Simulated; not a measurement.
**CH7AlOSSi: comparison of dispersion corrections**

Wanted for CH7AlOSSi: a comparison of dispersion corrections.

All numbers are computed with the Python package of the program. The levels of theory stand in the script.

### Step 1. The system

Bond lengths: C1–S2 1.754 Å, S2–Al3 2.266 Å, Al3–O4 1.852 Å, Al3–Si5 2.374 Å, C1–H6 1.164 Å, C1–H7 1.089 Å, C1–H8 1.150 Å, O4–H9 1.048 Å, Si5–H10 1.482 Å, Si5–H11 1.451 Å, Si5–H12 1.465 Å. Angles (14 of 17 angles, heavy atoms first): C1–S2–Al3 94.5°, S2–Al3–O4 121.6°, S2–Al3–Si5 120.0°, O4–Al3–Si5 118.3°, S2–C1–H6 112.2°, S2–C1–H7 112.1°, S2–C1–H8 111.3°, Al3–O4–H9 102.8°, Al3–Si5–H10 107.9°, Al3–Si5–H11 107.3°, Al3–Si5–H12 109.4°, H6–C1–H7 106.8°, H6–C1–H8 104.8°, H7–C1–H8 109.2°.

The script holds or builds the structure itself.

### Step 2. The code

Input file ch7alossi.py:

```python
'''Dispersion corrections for CH7AlOSSi.'''

import dft as az


def main() -> None:
    geometry_ang = [
        ('C', [-1.8819, -1.3089, 0.3325]),
        ('S', [-0.3257, -1.8853, 0.9013]),
        ('Al', [0.6987, 0.1244, 0.6857]),
        ('O', [0.8313, 1.3037, 2.1079]),
        ('Si', [1.7321, 0.715, -1.3685]),
        ('H', [-2.2997, -0.4467, 0.9932]),
        ('H', [-2.634, -2.0965, 0.3298]),
        ('H', [-1.8013, -0.8583, -0.7221]),
        ('H', [-0.0599, 1.8514, 2.0388]),
        ('H', [2.3208, 2.066, -1.211]),
        ('H', [0.6963, 0.7223, -2.3853]),
        ('H', [2.8004, -0.2422, -1.6682]),
    ]
    geometry = az.Crystal.molecule()
    for symbol, xyz in geometry_ang:
        geometry = geometry.atom(symbol, xyz)

    base = geometry.calculation().basis(gaussian='def2-SVP')
    for name in ['pbe', 'b3lyp']:
        for correction in ('d3bj', 'd4'):
            summary = base.functional(name, dispersion=correction).run(threads=1).report
            print(f'{name:8s} {correction:5s} total {summary["free_energy_ev"]:.5f} eV, of which dispersion {1000 * summary["dispersion"]["energy"]["ev"]:.2f} meV')


if __name__ == '__main__':
    main()
```

### Step 3. What the engine is handed

The package turns the script's settings into the engine's input (first run):

```yaml
crystal:
  periodic: [false, false, false]
  atoms:
    - { symbol: C, position_ang: [-1.8819, -1.3089, 0.3325] }
    - { symbol: S, position_ang: [-0.3257, -1.8853, 0.9013] }
    - { symbol: Al, position_ang: [0.6987, 0.1244, 0.6857] }
    - { symbol: O, position_ang: [0.8313, 1.3037, 2.1079] }
    - { symbol: Si, position_ang: [1.7321, 0.715, -1.3685] }
    - { symbol: H, position_ang: [-2.2997, -0.4467, 0.9932] }
    - { symbol: H, position_ang: [-2.634, -2.0965, 0.3298] }
    - { symbol: H, position_ang: [-1.8013, -0.8583, -0.7221] }
    - { symbol: H, position_ang: [-0.0599, 1.8514, 2.0388] }
    - { symbol: H, position_ang: [2.3208, 2.066, -1.211] }
    - { symbol: H, position_ang: [0.6963, 0.7223, -2.3853] }
    - { symbol: H, position_ang: [2.8004, -0.2422, -1.6682] }
basis:
  gaussian:
    orbitals: def2-SVP
hamiltonian:
  xc: pbe
  dispersion: d3bj
```

### Step 4. Launch

Launch:

```
$ python ch7alossi.py
```

Log:

```text
pbe      d3bj  total -28482.90222 eV, of which dispersion -273.34 meV
pbe      d4    total -28482.90101 eV, of which dispersion -272.12 meV
b3lyp    d3bj  total -28501.16003 eV, of which dispersion -507.15 meV
b3lyp    d4    total -28501.09207 eV, of which dispersion -439.19 meV
```

It took 20 s on 1 thread of Arm Neoverse V1, shared host; peak memory 0.31 GiB.

### Step 5. What changed from run to run

The engine's inputs for the other runs:

Run 2, against run 1:

```diff
@@ -21 +21 @@
-  dispersion: d3bj
+  dispersion: d4
```

Run 3, against run 1:

```diff
@@ -20 +20 @@
-  xc: pbe
+  xc: b3lyp
```

Run 4, against run 1:

```diff
@@ -20,2 +20,2 @@
-  xc: pbe
-  dispersion: d3bj
+  xc: b3lyp
+  dispersion: d4
```

### Step 6. What each run gave

From the records of these 4 runs:

| run | functional | dispersion | energy (eV) | SCF cycles | CPU time (s) |
| --- | --- | --- | --- | --- | --- |
| 1 | pbe | d3bj | -28482.9022 | 19 | 4.3 |
| 2 | pbe | d4 | -28482.9010 | 19 | 4.3 |
| 3 | b3lyp | d3bj | -28501.1600 | 18 | 5.3 |
| 4 | b3lyp | d4 | -28501.0921 | 18 | 5.3 |

Totals under unlike functionals or potentials can't be compared directly.

### Step 7. Results

| quantity | value |
| --- | --- |
| dispersion energy | -507.15 to -272.12 meV |
| runs compared | 4 |

What this shows: The dispersion term depends on the functional it is damped for, so it isn't a property of the molecule alone. All 4 runs converged, in 18 to 19 cycles. The geometry is a force-field or estimated start, not a minimum of this method, and the basis set is short of its limit. D4 holds the three-body term, and d3bj doesn't. b3lyp holds the VWN-RPA fit, as in Gaussian; the form of ORCA and Turbomole is b3lyp5.
